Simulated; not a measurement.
# CsMg2Al4Ga: a trial structure relaxed, part 2 of 3

Where does this trial cell of CsMg2Al4Ga go when cell and atoms are let free?

DFT PBE, scalar-relativistic, plane waves, PAW. Earlier steps stand in the parts before.

### 3 Full relaxation

input.yaml reads:

```yaml
crystal:
  lattice:
    - [-3.70254728, 3.70254728, 3.70254728]
    - [3.70254728, -3.70254728, 3.70254728]
    - [3.70254728, 3.70254728, -3.70254728]
  atoms:
    - { symbol: Cs, position: [0.0, 0.0, 0.0] }
    - { symbol: Mg, position: [0.5, 0.0, 0.5] }
    - { symbol: Mg, position: [0.0, 0.5, 0.5] }
    - { symbol: Al, position: [0.5, 0.0, 0.0] }
    - { symbol: Al, position: [0.5, 0.5, 0.5] }
    - { symbol: Al, position: [0.0, 0.0, 0.5] }
    - { symbol: Al, position: [0.0, 0.5, 0.0] }
    - { symbol: Ga, position: [0.5, 0.5, 0.0] }
basis:
  ecutwfc: 420
kpoints:
  mp_grid: { grid: [8, 8, 8] }
hamiltonian:
  xc: pbe
scf:
  occupations: { method: gaussian, width: 0.1 }
output:
  forces: true
  stress: true
  eigenvalues: true
relax:
  adjacent_minimum: "off"
  f_tol: 0.01
  max_steps: 80
  cell: { stress_tol: 0.05 }
```

Command:

```bash
$ dft run input.yaml --threads 1 --pin off --max-ram 2560MiB --backend cpu --events-out ev --progress --plain --runs-dir out
```

What it wrote:

```text
Warning: RAYON_NUM_THREADS=1 ignored (pool sized by the plan → 1); use --threads N
Engine: dft, x86_64-unknown-linux-gnu
Pseudopotentials: kind: paw
Pseudopotential: Cs, paw, valence charge 9, recommended cutoff 420 eV (normal), Cs.paw
Pseudopotential: Mg, paw, valence charge 10, recommended cutoff 420 eV (normal), Mg.paw
Pseudopotential: Al, paw, valence charge 3, recommended cutoff 420 eV (normal), Al.paw
Pseudopotential: Ga, paw, valence charge 13, recommended cutoff 420 eV (normal), Ga.paw
Functional definition: PBE
  parameter kappa = 0.804
  parameter beta = 0.06672455060314922
  exchange = pbe_x(kappa = kappa, mu = beta*pi^2/3)
  correlation = pbe_c(beta = beta)
Crystal: 8 atoms, lattice volume = 203.031 Å³
Basis set: ecut = 420 eV, 3997 PW (Γ), exchange–correlation on 90×90×90 points (8 copies of the dense FFT grid, shifted against one another)
Bands: 35, of which v1, the nominal top of the filled ones, is band 27 counted from 1 (26 counted from 0)
Symmetry: 16 space group operations
Space group: I4/mmm (ITA 139), of the structure as read, at distance tolerance 5.9e-5 Å
k-points: 59 of 512
Non-local potential: Cs, projectors of the file, l = 0: 3, l = 1: 2, l = 2: 2, l = 3: 2
Non-local potential: Mg, projectors of the file, l = 0: 3, l = 1: 2, l = 2: 1
Non-local potential: Al, projectors of the file, l = 0: 2, l = 1: 2, l = 2: 1
Non-local potential: Ga, projectors of the file, l = 0: 2, l = 1: 2, l = 2: 3, l = 3: 1
PAW form: soft (Blöchl's): semilocal exchange-correlation on the pseudo side does not see the compensation charge
PAW one-centre angular grid: Cs, 194 points (default); XC on 64 Gauss nodes
PAW one-centre angular grid: Mg, 110 points (default); XC on 64 Gauss nodes
PAW one-centre angular grid: Al, 110 points (default); XC on 64 Gauss nodes
PAW one-centre angular grid: Ga, 590 points (default); XC on 64 Gauss nodes
Initial density: superposition of atomic densities (neutral atoms: chi_scale 0, normalization atom), corrected by the library's trained network
Initial wavefunctions: pseudopotential atomic-orbital guess
Functional: x = pbe(κ = 0.804, μ = 0.2195149727645171), c = pbe(β = 0.06672455060314922)
SCF iter   1: F=—  HF=-15447.398465 eV  |F-HF|=—  |Δ(HF+E_count)|=         —  Δρ=1.70e-3  dr2=1.40e-2  ethr=1.77e-3  ⟨swp⟩=9.5  Hψ=11106  notcnv=0
preconditioner: auto → Kerker (q_TF=auto, 2.188 Å⁻¹)  [metal: Δε(μ)=0.009 eV  Ē_g=9.047 eV  σ=0.100 eV  W_gap=0.05  n_scr=42 (ndim 8)  ℏωp=15.6 eV  f_vac=0.000  D(μ)=4.27/eV (n_scr^D=18)]
SCF iter   2: F=—  HF=-15447.399781 eV  |F-HF|=—  |Δ(HF+E_count)|=   1.32e-3  Δρ=1.04e-3  dr2=5.77e-3  ethr=2.60e-5  ⟨swp⟩=1.9  Hψ=3037  notcnv=0  defer=1
SCF iter   3: F=—  HF=-15447.399202 eV  |F-HF|=—  |Δ(HF+E_count)|=   5.80e-4  Δρ=3.32e-4  dr2=4.32e-4  ethr=1.07e-5  ⟨swp⟩=2.0  Hψ=3009  notcnv=0  defer=1
SCF iter   4: F=—  HF=-15447.398975 eV  |F-HF|=—  |Δ(HF+E_count)|=   2.27e-4  Δρ=1.55e-4  dr2=8.40e-5  ethr=8.00e-7  ⟨swp⟩=2.0  Hψ=2995  notcnv=0  defer=1
SCF iter   5: F=—  HF=-15447.398980 eV  |F-HF|=—  |Δ(HF+E_count)|=   4.91e-6  Δρ=8.59e-5  dr2=3.68e-5  ethr=1.56e-7  ⟨swp⟩=2.0  Hψ=2346  notcnv=0  defer=1
SCF iter   6: F=—  HF=-15447.398974 eV  |F-HF|=—  |Δ(HF+E_count)|=   6.04e-6  Δρ=2.03e-5  dr2=1.02e-6  ethr=6.81e-8  ⟨swp⟩=2.0  Hψ=2941  notcnv=0  defer=1
SCF iter   7: F=-15447.398974 eV  HF=-15447.398974 eV  |F-HF|=1.24e-8  |Δ(HF+E_count)|=   8.12e-8  Δρ=6.15e-6  dr2=7.24e-8  ethr=1.85e-10  ⟨swp⟩=9.1  Hψ=11249  notcnv=0
SCF 1 converged in 7 iterations: F = -15447.398974 eV  dr2 = 7.24e-8
relax step   1: F+E_penalty+E_count = -15447.39897361 eV  Δ(F+E_penalty+E_count) = +0.000e0 eV  max|allowed force component| = 3.048e-28 eV/Å  Δτ_max = 0.0000 Å  P = -1.957 GPa  Ω = 203.031 Å³  (7 SCF iters, dr2 threshold 1.00e-7 eV, accepted)
Crystal: 8 atoms, lattice volume = 192.726 Å³
Basis set: ecut = 420 eV, 3795 PW (Γ), exchange–correlation on 90×90×90 points (8 copies of the dense FFT grid, shifted against one another)
Initial density: handed on by an earlier stage of this run
Initial wavefunctions: those handed on with the density
iter 1 solved again at ethr=1.05e-5 eV; its pass at ethr=3.10e-3 eV (dr2=5.70e-3 eV) is discarded
SCF iter   1: F=—  HF=-15447.525011 eV  |F-HF|=—  |Δ(HF+E_count)|=         —  Δρ=1.34e-3  dr2=6.08e-3  ethr=1.05e-5  ⟨swp⟩=2.2  Hψ=12665  notcnv=0
preconditioner: auto → Kerker (q_TF=auto, 2.207 Å⁻¹)  [metal: Δε(μ)=0.025 eV  Ē_g=9.154 eV  σ=0.100 eV  W_gap=0.14  n_scr=42 (ndim 8)  ℏωp=16.0 eV  f_vac=0.000  D(μ)=3.99/eV (n_scr^D=18)]
SCF iter   2: F=—  HF=-15447.523613 eV  |F-HF|=—  |Δ(HF+E_count)|=   1.40e-3  Δρ=8.06e-4  dr2=1.99e-3  ethr=1.05e-5  ⟨swp⟩=2.0  Hψ=2460  notcnv=0
SCF iter   3: F=—  HF=-15447.523169 eV  |F-HF|=—  |Δ(HF+E_count)|=   4.44e-4  Δρ=4.22e-4  dr2=4.28e-4  ethr=3.68e-6  ⟨swp⟩=2.0  Hψ=2408  notcnv=0
SCF iter   4: F=—  HF=-15447.522953 eV  |F-HF|=—  |Δ(HF+E_count)|=   2.16e-4  Δρ=9.87e-5  dr2=3.53e-5  ethr=7.92e-7  ⟨swp⟩=2.0  Hψ=3063  notcnv=0
SCF iter   5: F=—  HF=-15447.522948 eV  |F-HF|=—  |Δ(HF+E_count)|=   4.99e-6  Δρ=1.92e-5  dr2=1.42e-6  ethr=6.54e-8  ⟨swp⟩=2.2  Hψ=2959  notcnv=0
SCF iter   6: F=-15447.522948 eV  HF=-15447.522948 eV  |F-HF|=3.58e-8  |Δ(HF+E_count)|=   3.58e-7  Δρ=4.94e-6  dr2=5.81e-8  ethr=1.48e-9  ⟨swp⟩=7.0  Hψ=9519  notcnv=0
SCF 2 converged in 6 iterations: F = -15447.522948 eV  dr2 = 5.81e-8
relax step   2: F+E_penalty+E_count = -15447.52294807 eV  Δ(F+E_penalty+E_count) = -1.240e-1 eV  max|allowed force component| = 3.680e-28 eV/Å  Δτ_max = 0.0000 Å  P = -0.702 GPa  Ω = 192.726 Å³  energy of the carried Pulay correction = +1.189e-3 eV  (6 SCF iters, dr2 threshold 8.00e-7 eV, accepted)
Crystal: 8 atoms, lattice volume = 185.221 Å³
Basis set: ecut = 420 eV, 3619 PW (Γ), exchange–correlation on 90×90×90 points (8 copies of the dense FFT grid, shifted against one another)
iter 1 solved again at ethr=8.00e-6 eV; its pass at ethr=3.10e-3 eV (dr2=4.32e-3 eV) is discarded
SCF iter   1: F=—  HF=-15447.584641 eV  |F-HF|=—  |Δ(HF+E_count)|=         —  Δρ=1.45e-3  dr2=4.47e-3  ethr=8.00e-6  ⟨swp⟩=2.6  Hψ=15532  notcnv=0
preconditioner: auto → Kerker (q_TF=auto, 2.222 Å⁻¹)  [metal: Δε(μ)=0.018 eV  Ē_g=9.260 eV  σ=0.100 eV  W_gap=0.10  n_scr=42 (ndim 8)  ℏωp=16.4 eV  f_vac=0.000  D(μ)=4.46/eV (n_scr^D=18)]
SCF iter   2: F=—  HF=-15447.584105 eV  |F-HF|=—  |Δ(HF+E_count)|=   5.36e-4  Δρ=8.97e-4  dr2=1.92e-3  ethr=8.00e-6  ⟨swp⟩=2.0  Hψ=2360  notcnv=0
SCF iter   3: F=—  HF=-15447.583986 eV  |F-HF|=—  |Δ(HF+E_count)|=   1.20e-4  Δρ=3.14e-4  dr2=1.75e-4  ethr=3.56e-6  ⟨swp⟩=2.4  Hψ=3076  notcnv=0
SCF iter   4: F=—  HF=-15447.583871 eV  |F-HF|=—  |Δ(HF+E_count)|=   1.15e-4  Δρ=1.19e-4  dr2=3.20e-5  ethr=3.24e-7  ⟨swp⟩=3.0  Hψ=3420  notcnv=0
SCF iter   5: F=—  HF=-15447.583865 eV  |F-HF|=—  |Δ(HF+E_count)|=   5.64e-6  Δρ=2.28e-5  dr2=1.69e-6  ethr=5.93e-8  ⟨swp⟩=2.0  Hψ=3357  notcnv=0
SCF iter   6: F=-15447.583865 eV  HF=-15447.583865 eV  |F-HF|=3.47e-8  |Δ(HF+E_count)|=   4.74e-7  Δρ=6.83e-6  dr2=1.13e-7  ethr=1.48e-9  ⟨swp⟩=8.4  Hψ=11446  notcnv=0
the search or the solves at the SCF's close seem to have found levels that the self-consistency loop had missed (the run counts 1). By its estimate they hold under 1e-12 electrons; where the run keeps them, the occupations were computed again with them
SCF 3 converged in 6 iterations: F = -15447.583865 eV  dr2 = 1.13e-7
relax step   3: F+E_penalty+E_count = -15447.58386465 eV  Δ(F+E_penalty+E_count) = -6.092e-2 eV  max|allowed force component| = 5.967e-29 eV/Å  Δτ_max = 0.0000 Å  P = +0.526 GPa  Ω = 185.221 Å³  energy of the carried Pulay correction = +2.092e-3 eV  (6 SCF iters, dr2 threshold 8.00e-7 eV, accepted)
Crystal: 8 atoms, lattice volume = 184.891 Å³
iter 1 solved again at ethr=6.51e-6 eV; its pass at ethr=3.10e-3 eV (dr2=3.51e-3 eV) is discarded
SCF iter   1: F=—  HF=-15447.608285 eV  |F-HF|=—  |Δ(HF+E_count)|=         —  Δρ=1.24e-3  dr2=3.44e-3  ethr=6.51e-6  ⟨swp⟩=2.7  Hψ=16112  notcnv=0
preconditioner: auto → Kerker (q_TF=auto, 2.222 Å⁻¹)  [metal: Δε(μ)=0.003 eV  Ē_g=9.296 eV  σ=0.100 eV  W_gap=0.02  n_scr=34 (ndim 8)  ℏωp=16.4 eV  f_vac=0.000  D(μ)=3.89/eV (n_scr^D=18)]
SCF iter   2: F=—  HF=-15447.608051 eV  |F-HF|=—  |Δ(HF+E_count)|=   2.34e-4  Δρ=8.09e-4  dr2=1.56e-3  ethr=6.37e-6  ⟨swp⟩=1.0  Hψ=2067  notcnv=0
SCF iter   3: F=—  HF=-15447.607934 eV  |F-HF|=—  |Δ(HF+E_count)|=   1.17e-4  Δρ=1.65e-4  dr2=2.11e-5  ethr=2.90e-6  ⟨swp⟩=2.2  Hψ=3010  notcnv=0
SCF iter   4: F=—  HF=-15447.607946 eV  |F-HF|=—  |Δ(HF+E_count)|=   1.17e-5  Δρ=5.95e-5  dr2=7.65e-6  ethr=3.90e-8  ⟨swp⟩=3.0  Hψ=3784  notcnv=0
SCF iter   5: F=—  HF=-15447.607943 eV  |F-HF|=—  |Δ(HF+E_count)|=   2.69e-6  Δρ=2.11e-5  dr2=8.31e-7  ethr=1.42e-8  ⟨swp⟩=2.0  Hψ=3150  notcnv=0
SCF iter   6: F=-15447.607944 eV  HF=-15447.607944 eV  |F-HF|=9.13e-10  |Δ(HF+E_count)|=   1.29e-7  Δρ=5.48e-6  dr2=6.64e-8  ethr=1.48e-9  ⟨swp⟩=8.1  Hψ=11428  notcnv=0
the search or the solves at the SCF's close seem to have found levels that the self-consistency loop had missed (the run counts 1). By its estimate they hold under 1e-12 electrons; where the run keeps them, the occupations were computed again with them
SCF 4 converged in 6 iterations: F = -15447.607944 eV  dr2 = 6.64e-8
relax step   4: F+E_penalty+E_count = -15447.60794353 eV  Δ(F+E_penalty+E_count) = -2.408e-2 eV  max|allowed force component| = 3.025e-28 eV/Å  Δτ_max = 0.0000 Å  P = +0.610 GPa  Ω = 184.891 Å³  energy of the carried Pulay correction = +2.128e-3 eV  (6 SCF iters, dr2 threshold 8.00e-7 eV, accepted)
Crystal: 8 atoms, lattice volume = 188.509 Å³
Basis set: ecut = 420 eV, 3707 PW (Γ), exchange–correlation on 90×90×90 points (8 copies of the dense FFT grid, shifted against one another)
iter 1 solved again at ethr=2.23e-6 eV; its pass at ethr=3.10e-3 eV (dr2=1.20e-3 eV) is discarded
SCF iter   1: F=—  HF=-15447.614429 eV  |F-HF|=—  |Δ(HF+E_count)|=         —  Δρ=5.20e-4  dr2=1.19e-3  ethr=2.23e-6  ⟨swp⟩=2.0  Hψ=14286  notcnv=0
preconditioner: auto → Kerker (q_TF=auto, 2.215 Å⁻¹)  [metal: Δε(μ)=0.009 eV  Ē_g=9.259 eV  σ=0.100 eV  W_gap=0.05  n_scr=34 (ndim 8)  ℏωp=16.2 eV  f_vac=0.000  D(μ)=3.91/eV (n_scr^D=18)]
SCF iter   2: F=—  HF=-15447.614125 eV  |F-HF|=—  |Δ(HF+E_count)|=   3.04e-4  Δρ=3.14e-4  dr2=4.00e-4  ethr=2.20e-6  ⟨swp⟩=2.0  Hψ=2435  notcnv=0
SCF iter   3: F=—  HF=-15447.614059 eV  |F-HF|=—  |Δ(HF+E_count)|=   6.63e-5  Δρ=1.53e-4  dr2=3.95e-5  ethr=7.41e-7  ⟨swp⟩=2.1  Hψ=3183  notcnv=0
SCF iter   4: F=—  HF=-15447.614026 eV  |F-HF|=—  |Δ(HF+E_count)|=   3.30e-5  Δρ=4.39e-5  dr2=6.12e-6  ethr=7.31e-8  ⟨swp⟩=3.0  Hψ=3583  notcnv=0
SCF iter   5: F=-15447.614025 eV  HF=-15447.614025 eV  |F-HF|=5.08e-7  |Δ(HF+E_count)|=   5.94e-7  Δρ=1.36e-5  dr2=6.86e-7  ethr=1.48e-9  ⟨swp⟩=7.3  Hψ=13321  notcnv=0
SCF 5 converged in 5 iterations: F = -15447.614025 eV  dr2 = 6.86e-7
relax step   5: F+E_penalty+E_count = -15447.61402462 eV  Δ(F+E_penalty+E_count) = -6.081e-3 eV  max|allowed force component| = 3.353e-28 eV/Å  Δτ_max = 0.0000 Å  P = -0.029 GPa  Ω = 188.509 Å³  energy of the carried Pulay correction = +1.685e-3 eV  (5 SCF iters, dr2 threshold 8.00e-7 eV, accepted)
Initial wavefunctions: pseudopotential atomic-orbital guess (no wavefunctions were taken with the density)
iter 1 solved again at ethr=7.93e-7 eV; its pass at ethr=3.10e-3 eV (dr2=4.28e-4 eV) is discarded
SCF iter   1: F=—  HF=-15447.612945 eV  |F-HF|=—  |Δ(HF+E_count)|=         —  Δρ=1.92e-4  dr2=3.15e-6  ethr=7.93e-7  ⟨swp⟩=2.8  Hψ=15490  notcnv=0
preconditioner: auto → Kerker (q_TF=auto, 2.215 Å⁻¹)  [metal: Δε(μ)=0.008 eV  Ē_g=9.240 eV  σ=0.100 eV  W_gap=0.04  n_scr=34 (ndim 8)  ℏωp=16.2 eV  f_vac=0.000  D(μ)=3.92/eV (n_scr^D=18)]
SCF iter   2: F=—  HF=-15447.613244 eV  |F-HF|=—  |Δ(HF+E_count)|=   3.00e-4  Δρ=1.02e-4  dr2=1.61e-6  ethr=5.84e-9  ⟨swp⟩=2.4  Hψ=3178  notcnv=0
SCF iter   3: F=—  HF=-15447.613330 eV  |F-HF|=—  |Δ(HF+E_count)|=   8.55e-5  Δρ=2.59e-5  dr2=1.09e-7  ethr=2.98e-9  ⟨swp⟩=2.0  Hψ=2731  notcnv=0
SCF iter   4: F=—  HF=-15447.613336 eV  |F-HF|=—  |Δ(HF+E_count)|=   6.13e-6  Δρ=3.31e-6  dr2=1.47e-8  ethr=2.03e-10  ⟨swp⟩=2.2  Hψ=3141  notcnv=0
SCF iter   5: F=—  HF=-15447.613336 eV  |F-HF|=—  |Δ(HF+E_count)|=   5.78e-8  Δρ=8.91e-7  dr2=1.55e-9  ethr=2.73e-11  ⟨swp⟩=2.1  Hψ=2965  notcnv=0
SCF iter   6: F=—  HF=-15447.613336 eV  |F-HF|=—  |Δ(HF+E_count)|=  7.09e-10  Δρ=2.21e-7  dr2=8.33e-11  ethr=2.87e-12  ⟨swp⟩=2.7  Hψ=3664  notcnv=0
SCF iter   7: F=-15447.613336 eV  HF=-15447.613336 eV  |F-HF|=1.46e-11  |Δ(HF+E_count)|=  1.02e-10  Δρ=6.82e-8  dr2=5.08e-12  ethr=1.00e-12  ⟨swp⟩=4.6  Hψ=7004  notcnv=0
SCF 6 converged in 7 iterations: F = -15447.613336 eV  dr2 = 5.08e-12
relax step   6: F+E_penalty+E_count = -15447.61333612 eV  Δ(F+E_penalty+E_count) = +6.885e-4 eV  max|allowed force component| = 3.496e-28 eV/Å  Δτ_max = 0.0000 Å  P = -0.031 GPa  Ω = 188.509 Å³  stress off target by 3.74e-2 GPa  SCF on the basis re-selected at this cell (its energy is not comparable with the rows above)  (7 SCF iters)
basis re-selected at this cell: Δ(F+E_penalty+E_count) = +6.885e-4 eV, ΔP = -0.002 GPa vs the last step (what re-selecting the basis moved, of the pressure what is left beyond the Pulay correction that the steps carried, after the strain that the cell walked since its last selection, with what the two solves' SCF thresholds leave and, on support functions, any second-order correction that the steps lacked; it is no measure of the basis error at this ecutwfc). This SCF's stress stands 3.74e-2 GPa from its target on what of the cell is left free (relax.cell.stress_tol is 5.00e-2 GPa) and its largest allowed force component is 3.50e-28 eV/Å (relax.f_tol is 1.00e-2 eV/Å): within both
SCF converged after 7 iterations
Free energy (F): -15447.613336 eV
Harris-Foulkes:  -15447.613336 eV  (|F-HF|=1.46e-11)
Internal energy: -15447.593750 eV  (E = F + TS)
E sigma→0 (E₀):  -15447.603543 eV
Entropy (-TS):   -0.019586 eV (-2.448 meV/atom)
Fermi energy:    6.486861 eV
--- Per-component energies (eV) ---
  E_band       = -775.638536
  E_kinetic    = 488.710476
  E_local      = -6002.655900  (includes V_loc(G=0)·N_el)
  E_nonlocal   = 687.299705
  E_hartree    = 2457.909605
  E_xc         = -454.656570
  E_vxc        = -367.499295  (∫ρ·V_xc dr)
  E_paw        = -9506.088331  (= ΣΔE_a)
  E_vpaw       = -497.312606  (= ΣTr[D̂ρ^β])
  E_aug_tail   = -0.000126  (compensation charges beyond the density's cutoff)
  E_ewald      = -3118.112610
  E_smearing   = -0.019586  (= −TS)
  E_closure    = -0.000000  (closes the sum)
  Σ components = -15447.613336   (vs F -15447.613336, Δ=0.00e0)
--- Forces (eV/Å), atoms counted from 1 ---
  atom   1  Cs     0.00000000    -0.00000000    -0.00000000
  atom   2  Mg    -0.00000000     0.00000000     0.00000000
  atom   3  Mg     0.00000000    -0.00000000    -0.00000000
  atom   4  Al     0.00000000    -0.00000000     0.00000000
  atom   5  Al     0.00000000     0.00000000    -0.00000000
  atom   6  Al     0.00000000    -0.00000000     0.00000000
  atom   7  Al     0.00000000    -0.00000000    -0.00000000
  atom   8  Ga    -0.00000000    -0.00000000     0.00000000
  max |Σ_I F_I| component: 3.10e-28 eV/Å
--- Stress (GPa, compression-positive) ---
       -0.028013       0.000000       0.000000
        0.000000      -0.028013       0.000000
        0.000000       0.000000      -0.037392
  P = ⅓ Tr σ = -0.0311 GPa (-0.311 kbar)
--- Band table (eV; the first three rows and the last of 59) ---
  k-point 0: bands = ["-69.5492", "-69.5486", "-36.3132", "-36.3083", "-36.3083", "-36.3015", "-36.2946", "-36.2946", "-15.3931", "-8.1989", "-8.1989", "-8.1983", "-8.1960", "-8.1820", "-2.9006", "-2.8664", "-2.8664", "-1.4879", "2.0476", "2.3166", "3.1444", "3.1444", "3.7339", "3.7339", "4.5483", "5.7830", "5.8373", "5.8373", "6.6375", "7.7086", "8.6867", "8.6867", "9.0015", "10.8255", "11.0354"]
  k-point 1: bands = ["-69.5492", "-69.5486", "-36.3132", "-36.3083", "-36.3083", "-36.3015", "-36.2946", "-36.2946", "-15.3926", "-8.1989", "-8.1987", "-8.1983", "-8.1960", "-8.1820", "-2.9379", "-2.9123", "-2.8652", "-1.3538", "1.8317", "2.2399", "2.9872", "3.2324", "3.7061", "4.2790", "4.8542", "5.4493", "5.6404", "6.0254", "6.6584", "7.7289", "8.2283", "8.7132", "9.7789", "10.3566", "10.9297"]
  k-point 2: bands = ["-69.5492", "-69.5486", "-36.3132", "-36.3083", "-36.3083", "-36.3015", "-36.2946", "-36.2946", "-15.3913", "-8.1989", "-8.1984", "-8.1982", "-8.1957", "-8.1820", "-3.0767", "-2.9401", "-2.8623", "-1.0508", "1.3631", "2.3371", "2.7274", "3.4620", "3.6656", "4.8923", "5.3224", "5.3252", "5.5585", "6.4830", "6.7155", "6.9329", "7.9731", "9.3198", "9.7241", "10.0866", "10.8674"]
  k-point 58: bands = ["-69.5492", "-69.5486", "-36.3132", "-36.3083", "-36.3083", "-36.3015", "-36.2946", "-36.2946", "-15.3862", "-8.1980", "-8.1980", "-8.1980", "-8.1948", "-8.1823", "-3.1442", "-3.1442", "-3.0686", "0.0656", "1.6745", "1.6745", "1.7559", "2.5971", "3.9402", "5.2211", "5.4407", "6.0252", "6.0252", "8.0392", "8.0392", "8.3143", "8.7459", "8.8507", "9.5158", "9.8082", "9.8082"]
--- Relaxed structure (5 steps of the walk, 5 accepted, 1 SCFs on fresh bases) ---
  F+E_penalty+E_count = -15447.61333612 eV   max|allowed force component| = 3.496e-28 eV/Å   (the final SCF, on the basis selected at the relaxed cell)
  cell:  # Å, volume = 188.5093 Å³
    - [-3.788673669811955, 3.788673669811955, 3.2832077319839494]
    - [3.788673669811955, -3.788673669811955, 3.2832077319839494]
    - [3.788673669811955, 3.788673669811955, -3.2832077319839494]
  atoms:
    - { symbol: Cs, position: [4.266966193893291e-36, -1.9018477892781511e-34, -2.168025204230542e-34] }
    - { symbol: Mg, position: [0.5, 2.9759278019251732e-34, 0.5] }
    - { symbol: Mg, position: [2.9288603079575086e-35, 0.5, 0.5] }
    - { symbol: Al, position: [0.5, 5.551115123125783e-17, 0.0] }
    - { symbol: Al, position: [0.5, 0.5, 0.5] }
    - { symbol: Al, position: [-5.551115123125783e-17, -5.551115123125783e-17, 0.5] }
    - { symbol: Al, position: [5.551115123125783e-17, 0.5, 0.0] }
    - { symbol: Ga, position: [0.5000000000000001, 0.5000000000000001, -1.597879181036173e-34] }
```

Wall time 5 min (1 thread of AMD EPYC (Zen 3), shared host); peak memory 0.69 GiB.

Step by step:

```csv
step,E - E(step 1) (eV/cell),largest force component (eV/Å),pressure (GPa),volume (Å³)
1,0.0000,0.0000,-1.96,203.03
2,-0.1240,0.0000,-0.70,192.73
3,-0.1849,0.0000,0.53,185.22
4,-0.2090,0.0000,0.61,184.89
5,-0.2151,0.0000,-0.03,188.51
6,-0.2144,0.0000,-0.03,188.51
```

Step 1 is the start. Step 6 repeats the geometry before it on a plane-wave basis chosen anew for that cell, so its energy need not be comparable with the rows above.

Lengths and angles in the start's conventional setting:

|  | before | after | change |
| --- | --- | --- | --- |
| a (Å) | 7.405 | 7.577 | +2.3 % |
| b (Å) | 7.405 | 7.577 | +2.3 % |
| c (Å) | 7.405 | 6.566 | -11.3 % |
| volume (Å³/atom) | 25.38 | 23.56 | -7.2 % |
| shortest distance (Å) | 3.207 | 3.142 | -2.0 % |
| space group (0.01 Å) | I4/mmm | I4/mmm | same |

Forces and stress were held to the start's 16 operations: a distortion of lower symmetry was not tested.

(Continued in part 3 of 3.)
